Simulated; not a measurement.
# Na2C3: one candidate structure, part 2 of 3

Aim: relax Na2C3 from this start, A-type sesquioxide type (P-3m1, No. 164), and see where it ends.

DFT PBE, scalar-relativistic, plane waves, PAW. Earlier steps stand in the parts before.

## (3) A loose first relaxation

Input file input.yaml:

```yaml
crystal:
  lattice:
    - [3.5971204362, 0.0, 0.0]
    - [-1.7985602181, 3.1151976782, 0.0]
    - [0.0, 0.0, 5.5965350949]
  atoms:
    - { symbol: Na, position: [0.3333333333, 0.6666666667, 0.245] }
    - { symbol: Na, position: [0.6666666667, 0.3333333333, 0.755] }
    - { symbol: C, position: [0.0, 0.0, 0.0] }
    - { symbol: C, position: [0.3333333333, 0.6666666667, 0.645] }
    - { symbol: C, position: [0.6666666667, 0.3333333333, 0.355] }
basis:
  ecutwfc: 420
kpoints:
  mp_grid: { grid: [6, 6, 4] }
hamiltonian:
  xc: pbe
scf:
  occupations: { method: gaussian, width: 0.1 }
  lower_state_search: "off"
output:
  forces: true
  stress: true
  eigenvalues: true
relax:
  adjacent_minimum: "off"
  f_tol: 0.04
  max_steps: 70
  cell: { stress_tol: 0.4 }
```

Command:

```sh
$ dft run input.yaml --threads 1 --pin off --max-ram 2560MiB --backend cpu --events-out ev --progress --plain --runs-dir out
```

Output:

```text
Warning: RAYON_NUM_THREADS=1 ignored (pool sized by the plan → 1); use --threads N
Engine: dft, x86_64-unknown-linux-gnu
Pseudopotentials: kind: paw
Pseudopotential: Na, paw, valence charge 9, recommended cutoff 420 eV (normal), Na.paw
Pseudopotential: C, paw, valence charge 4, recommended cutoff 420 eV (normal), C.paw
Functional definition: PBE
  parameter kappa = 0.804
  parameter beta = 0.06672455060314922
  exchange = pbe_x(kappa = kappa, mu = beta*pi^2/3)
  correlation = pbe_c(beta = beta)
Crystal: 5 atoms, lattice volume = 62.713 Å³
Basis set: ecut = 420 eV, 1207 PW (Γ), exchange–correlation on 50×50×80 points (8 copies of the dense FFT grid, shifted against one another)
Bands: 20, of which v1, the nominal top of the filled ones, is band 15 counted from 1 (14 counted from 0)
Symmetry: 12 space group operations
Space group: P-3m1 (ITA 164), of the structure as read, at distance tolerance 4.0e-5 Å
k-points: 24 of 144
Non-local potential: Na, projectors of the file, l = 0: 3, l = 1: 2, l = 2: 1
Non-local potential: C, projectors of the file, l = 0: 2, l = 1: 2, l = 2: 1
PAW form: soft (Blöchl's): semilocal exchange-correlation on the pseudo side does not see the compensation charge
PAW one-centre angular grid: Na, 110 points (default); XC on 64 Gauss nodes
PAW one-centre angular grid: C, 110 points (default); XC on 64 Gauss nodes
Initial density: superposition of atomic densities (neutral atoms: chi_scale 0, normalization atom), corrected by the library's trained network
Initial wavefunctions: pseudopotential atomic-orbital guess
Functional: x = pbe(κ = 0.804, μ = 0.2195149727645171), c = pbe(β = 0.06672455060314922)
SCF iter   1: F=—  HF=-3709.425537 eV  |F-HF|=—  |Δ(HF+E_count)|=         —  Δρ=5.65e-3  dr2=2.17e-2  ethr=1.77e-3  ⟨swp⟩=5.5  Hψ=1973  notcnv=0
preconditioner: auto → Kerker (q_TF=auto, 2.413 Å⁻¹)  [metal: Δε(μ)=0.031 eV  Ē_g=14.004 eV  σ=0.100 eV  W_gap=0.17  n_scr=22 (ndim 8)  ℏωp=23.9 eV  f_vac=0.005  D(μ)=2.56/eV (n_scr^D=22)]
SCF iter   2: F=—  HF=-3709.423726 eV  |F-HF|=—  |Δ(HF+E_count)|=   1.81e-3  Δρ=2.86e-3  dr2=6.44e-3  ethr=7.25e-5  ⟨swp⟩=2.0  Hψ=916  notcnv=0
SCF iter   3: F=—  HF=-3709.424280 eV  |F-HF|=—  |Δ(HF+E_count)|=   5.54e-4  Δρ=6.10e-4  dr2=2.71e-4  ethr=2.15e-5  ⟨swp⟩=1.9  Hψ=512  notcnv=0
SCF iter   4: F=—  HF=-3709.424393 eV  |F-HF|=—  |Δ(HF+E_count)|=   1.13e-4  Δρ=3.13e-4  dr2=8.03e-5  ethr=9.03e-7  ⟨swp⟩=2.0  Hψ=717  notcnv=0
SCF iter   5: F=—  HF=-3709.424334 eV  |F-HF|=—  |Δ(HF+E_count)|=   5.90e-5  Δρ=7.12e-5  dr2=8.83e-6  ethr=2.68e-7  ⟨swp⟩=2.0  Hψ=621  notcnv=0
SCF iter   6: F=—  HF=-3709.424335 eV  |F-HF|=—  |Δ(HF+E_count)|=   1.40e-6  Δρ=3.45e-5  dr2=1.62e-6  ethr=2.94e-8  ⟨swp⟩=1.8  Hψ=494  notcnv=0
SCF iter   7: F=—  HF=-3709.424335 eV  |F-HF|=—  |Δ(HF+E_count)|=   9.58e-8  Δρ=1.43e-5  dr2=1.61e-7  ethr=5.38e-9  ⟨swp⟩=2.9  Hψ=784  notcnv=0
SCF iter   8: F=-3709.424335 eV  HF=-3709.424335 eV  |F-HF|=2.37e-10  |Δ(HF+E_count)|=   1.66e-8  Δρ=1.69e-6  dr2=1.78e-9  ethr=3.33e-10  ⟨swp⟩=5.0  Hψ=1492  notcnv=0
SCF 1 converged in 8 iterations: F = -3709.424335 eV  dr2 = 1.78e-9
relax step   1: F+E_penalty+E_count = -3709.42433544 eV  Δ(F+E_penalty+E_count) = +0.000e0 eV  max|allowed force component| = 1.833e0 eV/Å  Δτ_max = 0.0000 Å  P = +10.053 GPa  Ω = 62.713 Å³  (8 SCF iters, dr2 threshold 1.00e-7 eV, accepted)
Crystal: 5 atoms, lattice volume = 63.381 Å³
Basis set: ecut = 420 eV, 1241 PW (Γ), exchange–correlation on 50×50×80 points (8 copies of the dense FFT grid, shifted against one another)
Initial density: handed on by an earlier stage of this run
Initial wavefunctions: those handed on with the density
SCF iter   1: F=—  HF=-3710.613280 eV  |F-HF|=—  |Δ(HF+E_count)|=         —  Δρ=5.51e-2  dr2=5.45e0  ethr=3.10e-3  ⟨swp⟩=4.5  Hψ=1909  notcnv=0
preconditioner: auto → Kerker (q_TF=auto, 2.409 Å⁻¹)  [metal: Δε(μ)=0.016 eV  Ē_g=14.241 eV  σ=0.100 eV  W_gap=0.09  n_scr=22 (ndim 8)  ℏωp=23.8 eV  f_vac=0.003  D(μ)=2.04/eV (n_scr^D=22)]
SCF iter   2: F=—  HF=-3710.316124 eV  |F-HF|=—  |Δ(HF+E_count)|=   2.97e-1  Δρ=2.60e-2  dr2=1.26e0  ethr=3.10e-3  ⟨swp⟩=1.0  Hψ=672  notcnv=0
SCF iter   3: F=—  HF=-3710.225443 eV  |F-HF|=—  |Δ(HF+E_count)|=   9.07e-2  Δρ=3.12e-3  dr2=5.09e-3  ethr=3.10e-3  ⟨swp⟩=1.3  Hψ=481  notcnv=0
SCF iter   4: F=—  HF=-3710.227558 eV  |F-HF|=—  |Δ(HF+E_count)|=   2.11e-3  Δρ=8.31e-4  dr2=6.12e-4  ethr=1.70e-5  ⟨swp⟩=2.1  Hψ=711  notcnv=0  defer=13
SCF iter   5: F=—  HF=-3710.227565 eV  |F-HF|=—  |Δ(HF+E_count)|=   7.06e-6  Δρ=3.98e-4  dr2=1.74e-4  ethr=2.04e-6  ⟨swp⟩=2.1  Hψ=759  notcnv=0  defer=13
SCF iter   6: F=—  HF=-3710.227591 eV  |F-HF|=—  |Δ(HF+E_count)|=   2.56e-5  Δρ=1.47e-4  dr2=1.32e-5  ethr=5.80e-7  ⟨swp⟩=2.0  Hψ=632  notcnv=0  defer=13
SCF iter   7: F=—  HF=-3710.227591 eV  |F-HF|=—  |Δ(HF+E_count)|=   8.67e-7  Δρ=6.03e-5  dr2=2.09e-6  ethr=4.41e-8  ⟨swp⟩=2.0  Hψ=792  notcnv=0  defer=13
SCF iter   8: F=-3710.227593 eV  HF=-3710.227593 eV  |F-HF|=1.11e-7  |Δ(HF+E_count)|=   1.09e-6  Δρ=1.48e-5  dr2=1.41e-7  ethr=1.67e-9  ⟨swp⟩=6.5  Hψ=2003  notcnv=0
SCF 2 converged in 8 iterations: F = -3710.227593 eV  dr2 = 1.41e-7
relax step   2: F+E_penalty+E_count = -3710.22759261 eV  Δ(F+E_penalty+E_count) = -8.033e-1 eV  max|allowed force component| = 1.220e0 eV/Å  Δτ_max = 0.1416 Å  P = +5.223 GPa  Ω = 63.381 Å³  energy of the carried Pulay correction = -9.572e-4 eV  (8 SCF iters, dr2 threshold 5.00e-7 eV, accepted)
Crystal: 5 atoms, lattice volume = 63.339 Å³
Basis set: ecut = 420 eV, 1253 PW (Γ), exchange–correlation on 50×50×80 points (8 copies of the dense FFT grid, shifted against one another)
SCF iter   1: F=—  HF=-3711.219575 eV  |F-HF|=—  |Δ(HF+E_count)|=         —  Δρ=5.99e-2  dr2=6.25e0  ethr=3.10e-3  ⟨swp⟩=4.2  Hψ=1888  notcnv=0
preconditioner: auto → Resta (q_TF=auto, 2.409 Å⁻¹)  ε∞=3.7  [insulator: Δε(μ)=0.100 eV  Ē_g=14.498 eV  σ=0.100 eV  W_gap=0.51  n_scr=20 (ndim 8)  ℏωp=23.8 eV  f_vac=0.006  D(μ)=2.26/eV (n_scr^D=22)  ε∞_Penn≈3.7]
SCF iter   2: F=—  HF=-3710.775342 eV  |F-HF|=—  |Δ(HF+E_count)|=   4.44e-1  Δρ=2.50e-2  dr2=9.53e-1  ethr=3.10e-3  ⟨swp⟩=1.4  Hψ=687  notcnv=0  defer=1
preconditioner: auto → Kerker (q_TF=auto, 2.409 Å⁻¹)  [metal: Δε(μ)=0.089 eV  Ē_g=14.290 eV  σ=0.100 eV  W_gap=0.43  n_scr=20 (ndim 8)  ℏωp=23.8 eV  f_vac=0.005  D(μ)=2.03/eV (n_scr^D=20)]
SCF iter   3: F=—  HF=-3710.700299 eV  |F-HF|=—  |Δ(HF+E_count)|=   7.50e-2  Δρ=4.30e-3  dr2=7.00e-3  ethr=3.10e-3  ⟨swp⟩=1.0  Hψ=471  notcnv=0  defer=1
SCF iter   4: F=—  HF=-3710.704370 eV  |F-HF|=—  |Δ(HF+E_count)|=   4.07e-3  Δρ=1.04e-3  dr2=5.24e-4  ethr=2.33e-5  ⟨swp⟩=2.0  Hψ=745  notcnv=0  defer=10
SCF iter   5: F=—  HF=-3710.704369 eV  |F-HF|=—  |Δ(HF+E_count)|=   1.24e-6  Δρ=4.30e-4  dr2=9.37e-5  ethr=1.75e-6  ⟨swp⟩=2.0  Hψ=779  notcnv=0  defer=10
SCF iter   6: F=—  HF=-3710.704331 eV  |F-HF|=—  |Δ(HF+E_count)|=   3.82e-5  Δρ=1.39e-4  dr2=8.02e-6  ethr=3.12e-7  ⟨swp⟩=2.0  Hψ=650  notcnv=0  defer=10
SCF iter   7: F=—  HF=-3710.704330 eV  |F-HF|=—  |Δ(HF+E_count)|=   8.72e-7  Δρ=3.89e-5  dr2=6.87e-7  ethr=2.67e-8  ⟨swp⟩=2.4  Hψ=844  notcnv=0  defer=10
SCF iter   8: F=-3710.704330 eV  HF=-3710.704330 eV  |F-HF|=1.39e-8  |Δ(HF+E_count)|=   3.54e-7  Δρ=6.46e-6  dr2=2.67e-8  ethr=1.67e-9  ⟨swp⟩=6.1  Hψ=1807  notcnv=0
SCF 3 converged in 8 iterations: F = -3710.704330 eV  dr2 = 2.67e-8
relax step   3: F+E_penalty+E_count = -3710.70433017 eV  Δ(F+E_penalty+E_count) = -4.767e-1 eV  max|allowed force component| = 4.728e-1 eV/Å  Δτ_max = 0.1982 Å  P = +2.216 GPa  Ω = 63.339 Å³  energy of the carried Pulay correction = -8.981e-4 eV  (8 SCF iters, dr2 threshold 5.00e-7 eV, accepted)
[... from here on, the SCF cycles and remarks between the steps are left out ...]
relax step   4: F+E_penalty+E_count = -3710.88095150 eV  Δ(F+E_penalty+E_count) = -1.766e-1 eV  max|allowed force component| = 3.144e-1 eV/Å  Δτ_max = 0.1482 Å  P = +0.746 GPa  Ω = 64.379 Å³  energy of the carried Pulay correction = -2.370e-3 eV  (8 SCF iters, dr2 threshold 5.00e-7 eV, accepted)
relax step   5: F+E_penalty+E_count = -3711.08702564 eV  Δ(F+E_penalty+E_count) = -2.061e-1 eV  max|allowed force component| = 3.372e-1 eV/Å  Δτ_max = 0.1667 Å  P = -0.138 GPa  Ω = 66.221 Å³  energy of the carried Pulay correction = -4.918e-3 eV  (8 SCF iters, dr2 threshold 5.00e-7 eV, accepted)
relax step   6: F+E_penalty+E_count = -3711.42099824 eV  Δ(F+E_penalty+E_count) = -3.340e-1 eV  max|allowed force component| = 3.698e-1 eV/Å  Δτ_max = 0.0657 Å  P = -0.963 GPa  Ω = 67.445 Å³  energy of the carried Pulay correction = -6.574e-3 eV  (6 SCF iters, dr2 threshold 5.00e-7 eV, accepted)
relax step   7: F+E_penalty+E_count = -3711.89257595 eV  Δ(F+E_penalty+E_count) = -4.716e-1 eV  max|allowed force component| = 4.086e-1 eV/Å  Δτ_max = 0.0560 Å  P = -2.192 GPa  Ω = 68.145 Å³  energy of the carried Pulay correction = -7.506e-3 eV  (6 SCF iters, dr2 threshold 5.00e-7 eV, accepted)
relax step   8: F+E_penalty+E_count = -3712.47307968 eV  Δ(F+E_penalty+E_count) = -5.805e-1 eV  max|allowed force component| = 4.830e-1 eV/Å  Δτ_max = 0.0443 Å  P = -3.754 GPa  Ω = 68.141 Å³  energy of the carried Pulay correction = -7.500e-3 eV  (6 SCF iters, dr2 threshold 5.00e-7 eV, accepted)
relax step   9: F+E_penalty+E_count = -3713.20052866 eV  Δ(F+E_penalty+E_count) = -7.274e-1 eV  max|allowed force component| = 5.279e-1 eV/Å  Δτ_max = 0.0373 Å  P = -6.003 GPa  Ω = 67.293 Å³  energy of the carried Pulay correction = -6.369e-3 eV  (7 SCF iters, dr2 threshold 5.00e-7 eV, accepted)
relax step  10: F+E_penalty+E_count = -3714.13888772 eV  Δ(F+E_penalty+E_count) = -9.384e-1 eV  max|allowed force component| = 5.642e-1 eV/Å  Δτ_max = 0.0340 Å  P = -8.618 GPa  Ω = 65.350 Å³  energy of the carried Pulay correction = -3.722e-3 eV  (7 SCF iters, dr2 threshold 5.00e-7 eV, accepted)
relax step  11: F+E_penalty+E_count = -3715.32358661 eV  Δ(F+E_penalty+E_count) = -1.185e0 eV  max|allowed force component| = 5.514e-1 eV/Å  Δτ_max = 0.0471 Å  P = -10.644 GPa  Ω = 62.204 Å³  energy of the carried Pulay correction = +7.375e-4 eV  (7 SCF iters, dr2 threshold 5.00e-7 eV, accepted)
relax step  12: F+E_penalty+E_count = -3716.63005490 eV  Δ(F+E_penalty+E_count) = -1.306e0 eV  max|allowed force component| = 4.583e-1 eV/Å  Δτ_max = 0.0584 Å  P = -12.293 GPa  Ω = 58.197 Å³  energy of the carried Pulay correction = +6.753e-3 eV  (8 SCF iters, dr2 threshold 5.00e-7 eV, accepted)
relax step  13: F+E_penalty+E_count = -3717.73743879 eV  Δ(F+E_penalty+E_count) = -1.107e0 eV  max|allowed force component| = 6.240e-1 eV/Å  Δτ_max = 0.0373 Å  P = -5.495 GPa  Ω = 52.554 Å³  energy of the carried Pulay correction = +1.594e-2 eV  (7 SCF iters, dr2 threshold 5.00e-7 eV, accepted)
relax step  14: F+E_penalty+E_count = -3718.22330936 eV  Δ(F+E_penalty+E_count) = -4.859e-1 eV  max|allowed force component| = 1.606e0 eV/Å  Δτ_max = 0.0791 Å  P = +5.824 GPa  Ω = 47.647 Å³  energy of the carried Pulay correction = +2.469e-2 eV  (10 SCF iters, dr2 threshold 5.00e-7 eV, accepted)
relax step  15: F+E_penalty+E_count = -3718.38146050 eV  Δ(F+E_penalty+E_count) = -1.582e-1 eV  max|allowed force component| = 3.625e-1 eV/Å  Δτ_max = 0.0376 Å  P = -2.771 GPa  Ω = 48.972 Å³  energy of the carried Pulay correction = +2.225e-2 eV  (13 SCF iters, dr2 threshold 5.00e-7 eV, accepted)
relax step  16: F+E_penalty+E_count = -3717.90752946 eV  Δ(F+E_penalty+E_count) = +4.739e-1 eV  max|allowed force component| = 1.834e0 eV/Å  Δτ_max = 0.0664 Å  P = +21.645 GPa  Ω = 43.783 Å³  energy of the carried Pulay correction = +3.216e-2 eV  (11 SCF iters, dr2 threshold 5.00e-7 eV, rejected (line search))
relax step  17: F+E_penalty+E_count = -3718.40241562 eV  Δ(F+E_penalty+E_count) = -2.096e-2 eV  max|allowed force component| = 2.082e-2 eV/Å  Δτ_max = 0.0140 Å  P = -0.028 GPa  Ω = 48.395 Å³  energy of the carried Pulay correction = +2.331e-2 eV  (18 SCF iters, accepted)
relax step  18: F+E_penalty+E_count = -3719.05264078 eV  Δ(F+E_penalty+E_count) = -6.502e-1 eV  max|allowed force component| = 2.316e-2 eV/Å  Δτ_max = 0.0000 Å  P = +9.026 GPa  Ω = 48.395 Å³  stress off target by 2.70e1 GPa  SCF on the basis re-selected at this cell (its energy is not comparable with the rows above)  (9 SCF iters)
relax step  19: F+E_penalty+E_count = -3719.17741270 eV  Δ(F+E_penalty+E_count) = -1.248e-1 eV  max|allowed force component| = 8.065e-2 eV/Å  Δτ_max = 0.0054 Å  P = +7.022 GPa  Ω = 49.051 Å³  energy of the carried Pulay correction = -1.639e-3 eV  (9 SCF iters, dr2 threshold 5.00e-7 eV, accepted)
relax step  20: F+E_penalty+E_count = -3719.30587579 eV  Δ(F+E_penalty+E_count) = -1.285e-1 eV  max|allowed force component| = 7.004e-2 eV/Å  Δτ_max = 0.0058 Å  P = +4.191 GPa  Ω = 50.174 Å³  energy of the carried Pulay correction = -4.328e-3 eV  (6 SCF iters, dr2 threshold 5.00e-7 eV, accepted)
relax step  21: F+E_penalty+E_count = -3719.38215407 eV  Δ(F+E_penalty+E_count) = -7.628e-2 eV  max|allowed force component| = 2.395e-2 eV/Å  Δτ_max = 0.0130 Å  P = +0.813 GPa  Ω = 51.876 Å³  energy of the carried Pulay correction = -8.211e-3 eV  (8 SCF iters, dr2 threshold 5.00e-7 eV, accepted)
relax step  22: F+E_penalty+E_count = -3719.38699427 eV  Δ(F+E_penalty+E_count) = -4.840e-3 eV  max|allowed force component| = 1.270e-2 eV/Å  Δτ_max = 0.0098 Å  P = +0.019 GPa  Ω = 52.492 Å³  energy of the carried Pulay correction = -9.649e-3 eV  (8 SCF iters, dr2 threshold 5.00e-7 eV, accepted)
relax step  23: F+E_penalty+E_count = -3719.40926684 eV  Δ(F+E_penalty+E_count) = -2.227e-2 eV  max|allowed force component| = 1.340e-2 eV/Å  Δτ_max = 0.0000 Å  P = +0.490 GPa  Ω = 52.492 Å³  stress off target by 8.40e-1 GPa  SCF on the basis re-selected at this cell (its energy is not comparable with the rows above)  (7 SCF iters)
relax step  24: F+E_penalty+E_count = -3719.40937801 eV  Δ(F+E_penalty+E_count) = -1.112e-4 eV  max|allowed force component| = 1.364e-2 eV/Å  Δτ_max = 0.0010 Å  P = +0.020 GPa  Ω = 52.729 Å³  energy of the carried Pulay correction = -4.831e-4 eV  (6 SCF iters, dr2 threshold 5.00e-7 eV, accepted)
iter 1 solved again at ethr=7.08e-8 eV; its pass at ethr=3.10e-3 eV (dr2=2.12e-5 eV) is discarded
SCF iter   1: F=—  HF=-3719.409362 eV  |F-HF|=—  |Δ(HF+E_count)|=         —  Δρ=2.44e-4  dr2=2.33e-6  ethr=7.08e-8  ⟨swp⟩=3.6  Hψ=3537  notcnv=0
preconditioner: auto → none  [metal: Δε(μ)=0.031 eV  Ē_g=19.213 eV  σ=0.100 eV  W_gap=0.17  n_scr=6 (ndim 8)  ℏωp=26.1 eV  f_vac=0.000  D(μ)=5.09/eV (n_scr^D=64)]
SCF iter   2: F=—  HF=-3719.409707 eV  |F-HF|=—  |Δ(HF+E_count)|=   3.45e-4  Δρ=1.23e-4  dr2=7.32e-7  ethr=7.78e-9  ⟨swp⟩=2.0  Hψ=764  notcnv=0
SCF iter   3: F=—  HF=-3719.409776 eV  |F-HF|=—  |Δ(HF+E_count)|=   6.91e-5  Δρ=5.25e-5  dr2=1.25e-6  ethr=2.44e-9  ⟨swp⟩=1.3  Hψ=487  notcnv=0
SCF iter   4: F=—  HF=-3719.409789 eV  |F-HF|=—  |Δ(HF+E_count)|=   1.38e-5  Δρ=4.36e-6  dr2=6.81e-8  ethr=2.44e-9  ⟨swp⟩=1.0  Hψ=481  notcnv=0
SCF iter   5: F=—  HF=-3719.409789 eV  |F-HF|=—  |Δ(HF+E_count)|=   5.99e-9  Δρ=2.13e-6  dr2=1.36e-8  ethr=2.27e-10  ⟨swp⟩=1.0  Hψ=480  notcnv=0
SCF iter   6: F=-3719.409789 eV  HF=-3719.409789 eV  |F-HF|=5.43e-10  |Δ(HF+E_count)|=   3.86e-9  Δρ=4.92e-7  dr2=1.11e-10  ethr=1.07e-11  ⟨swp⟩=2.6  Hψ=1445  notcnv=0
SCF 25 converged in 6 iterations: F = -3719.409789 eV  dr2 = 1.11e-10
relax step  25: F+E_penalty+E_count = -3719.40978948 eV  Δ(F+E_penalty+E_count) = -4.115e-4 eV  max|allowed force component| = 1.426e-2 eV/Å  Δτ_max = 0.0000 Å  P = +0.023 GPa  Ω = 52.729 Å³  stress off target by 1.78e-1 GPa  SCF on the basis re-selected at this cell (its energy is not comparable with the rows above)  (6 SCF iters)
basis re-selected at this cell: Δ(F+E_penalty+E_count) = -4.115e-4 eV, ΔP = +0.003 GPa vs the last step (what re-selecting the basis moved, of the pressure what is left beyond the Pulay correction that the steps carried, after the strain that the cell walked since its last selection, with what the two solves' SCF thresholds leave and, on support functions, any second-order correction that the steps lacked; it is no measure of the basis error at this ecutwfc). This SCF's stress stands 1.78e-1 GPa from its target on what of the cell is left free (relax.cell.stress_tol is 4.00e-1 GPa) and its largest allowed force component is 1.43e-2 eV/Å (relax.f_tol is 4.00e-2 eV/Å): within both
SCF converged after 6 iterations
Free energy (F): -3719.409789 eV
Harris-Foulkes:  -3719.409789 eV  (|F-HF|=5.43e-10)
Internal energy: -3719.384304 eV  (E = F + TS)
E sigma→0 (E₀):  -3719.397047 eV
Entropy (-TS):   -0.025485 eV (-5.097 meV/atom)
Fermi energy:    8.535357 eV
--- Per-component energies (eV) ---
  E_band       = -360.081124
  E_kinetic    = 500.412919
  E_local      = -2550.268904  (includes V_loc(G=0)·N_el)
  E_nonlocal   = 312.053576
  E_hartree    = 875.053479
  E_xc         = -220.296243
  E_vxc        = -276.469154  (∫ρ·V_xc dr)
  E_paw        = -821.611900  (= ΣΔE_a)
  E_vpaw       = -95.916468  (= ΣTr[D̂ρ^β])
  E_aug_tail   = -0.000077  (compensation charges beyond the density's cutoff)
  E_ewald      = -1814.727153
  E_smearing   = -0.025485  (= −TS)
  E_closure    = -0.000000  (closes the sum)
  Σ components = -3719.409789   (vs F -3719.409789, Δ=0.00e0)
--- Forces (eV/Å), atoms counted from 1 ---
  atom   1  Na    -0.00000000    -0.00000000    -0.01425542
  atom   2  Na     0.00000000     0.00000000     0.01425542
  atom   3  C      0.00000000     0.00000000     0.00000000
  atom   4  C      0.00000000    -0.00000000    -0.00029760
  atom   5  C     -0.00000000     0.00000000     0.00029760
  max |Σ_I F_I| component: 1.48e-16 eV/Å
--- Stress (GPa, compression-positive) ---
       -0.054370      -0.000000      -0.000000
       -0.000000      -0.054370      -0.000000
       -0.000000      -0.000000       0.178300
  P = ⅓ Tr σ = 0.0232 GPa (0.232 kbar)
--- Band table (eV; the first three rows and the last of 24) ---
  k-point 0: bands = ["-44.6275", "-44.6271", "-16.5020", "-16.4630", "-16.2911", "-16.2911", "-16.2910", "-16.2910", "-10.7200", "-2.9660", "-0.1081", "4.3701", "4.3701", "4.9818", "8.0296", "11.9293", "12.6065", "12.6065", "14.2797", "14.2797"]
  k-point 1: bands = ["-44.6275", "-44.6271", "-16.4971", "-16.4680", "-16.2911", "-16.2911", "-16.2910", "-16.2910", "-10.7195", "-2.9779", "-0.0670", "4.3699", "4.3699", "4.7852", "8.5817", "11.1943", "12.6064", "12.6064", "14.2800", "14.2800"]
  k-point 2: bands = ["-44.6275", "-44.6271", "-16.4892", "-16.4760", "-16.2911", "-16.2911", "-16.2911", "-16.2911", "-10.7190", "-2.9896", "-0.0250", "4.3702", "4.3702", "4.6143", "9.7371", "9.9037", "12.6067", "12.6067", "14.2802", "14.2802"]
  k-point 23: bands = ["-44.5206", "-44.5206", "-16.7115", "-16.7089", "-16.7039", "-16.7039", "-16.3262", "-16.3262", "-4.7230", "-4.7230", "-1.8538", "1.4537", "6.4129", "6.4129", "6.7050", "6.7050", "8.5510", "13.5208", "15.1149", "15.1149"]
--- Relaxed structure (22 steps of the walk, 21 accepted, 3 SCFs on fresh bases) ---
  F+E_penalty+E_count = -3719.40978948 eV   max|allowed force component| = 1.426e-2 eV/Å   (the final SCF, on the basis selected at the relaxed cell)
  cell:  # Å, volume = 52.7286 Å³
    - [2.647201901365918, -1.7672295046739078e-32, 1.3935189704659705e-32]
    - [-1.323600950682959, 2.2925440955293523, 1.1606654320983011e-32]
    - [2.1680891596410372e-32, 3.336913034025205e-32, 8.68843580933767]
  atoms:
    - { symbol: Na, position: [0.3333333333333333, 0.6666666666666666, 0.2169999309728831] }
    - { symbol: Na, position: [0.6666666666666666, 0.3333333333333333, 0.7830000690271166] }
    - { symbol: C, position: [-6.382809320400453e-34, 2.9263210059494672e-34, 7.439132019628172e-19] }
    - { symbol: C, position: [0.3333333333333333, 0.6666666666666666, 0.504343387554358] }
    - { symbol: C, position: [0.6666666666666666, 0.3333333333333333, 0.4956566124456419] }
```

Wall time 65 s (1 thread of Intel Xeon Platinum 8259CL at 2.50GHz (Skylake/Cascade Lake), shared host); peak memory 0.4 GiB.

Relaxation path:

```csv
step,E - E(step 1) (eV/cell),largest force component (eV/Å),pressure (GPa),volume (Å³)
1,0.0000,1.8331,10.05,62.71
2,-0.8033,1.2197,5.22,63.38
3,-1.2800,0.4728,2.22,63.34
4,-1.4566,0.3144,0.75,64.38
5,-1.6627,0.3372,-0.14,66.22
6,-1.9967,0.3698,-0.96,67.45
7,-2.4682,0.4086,-2.19,68.15
8,-3.0487,0.4830,-3.75,68.14
9,-3.7762,0.5279,-6.00,67.29
10,-4.7146,0.5642,-8.62,65.35
11,-5.8993,0.5514,-10.64,62.20
12,-7.2057,0.4583,-12.29,58.20
13,-8.3131,0.6240,-5.49,52.55
14,-8.7990,1.6062,5.82,47.65
15,-8.9571,0.3625,-2.77,48.97
16,-8.4832,1.8340,21.64,43.78
17,-8.9781,0.0208,-0.03,48.39
18,-9.6283,0.0232,9.03,48.39
19,-9.7531,0.0807,7.02,49.05
20,-9.8815,0.0700,4.19,50.17
21,-9.9578,0.0240,0.81,51.88
22,-9.9627,0.0127,0.02,52.49
23,-9.9849,0.0134,0.49,52.49
24,-9.9850,0.0136,0.02,52.73
25,-9.9855,0.0143,0.02,52.73
```

Step 1 is the start. Steps 18, 23, 25 each repeat the geometry before them on a plane-wave basis chosen anew, so the energy can jump there without any move. Step 16 was tried and not accepted.

|  | before | after | change |
| --- | --- | --- | --- |
| a (Å) | 3.597 | 2.647 | -26.4 % |
| b (Å) | 3.597 | 2.647 | -26.4 % |
| c (Å) | 5.597 | 8.688 | +55.2 % |
| volume (Å³/atom) | 12.54 | 10.55 | -15.9 % |
| shortest distance (Å) | 2.166 | 1.530 | -29.4 % |
| space group (0.01 Å) | P-3m1 | P-3m1 | same |

Forces and stress were held to the start's 12 operations: a distortion of lower symmetry was not tested.

(Continued in part 3 of 3.)
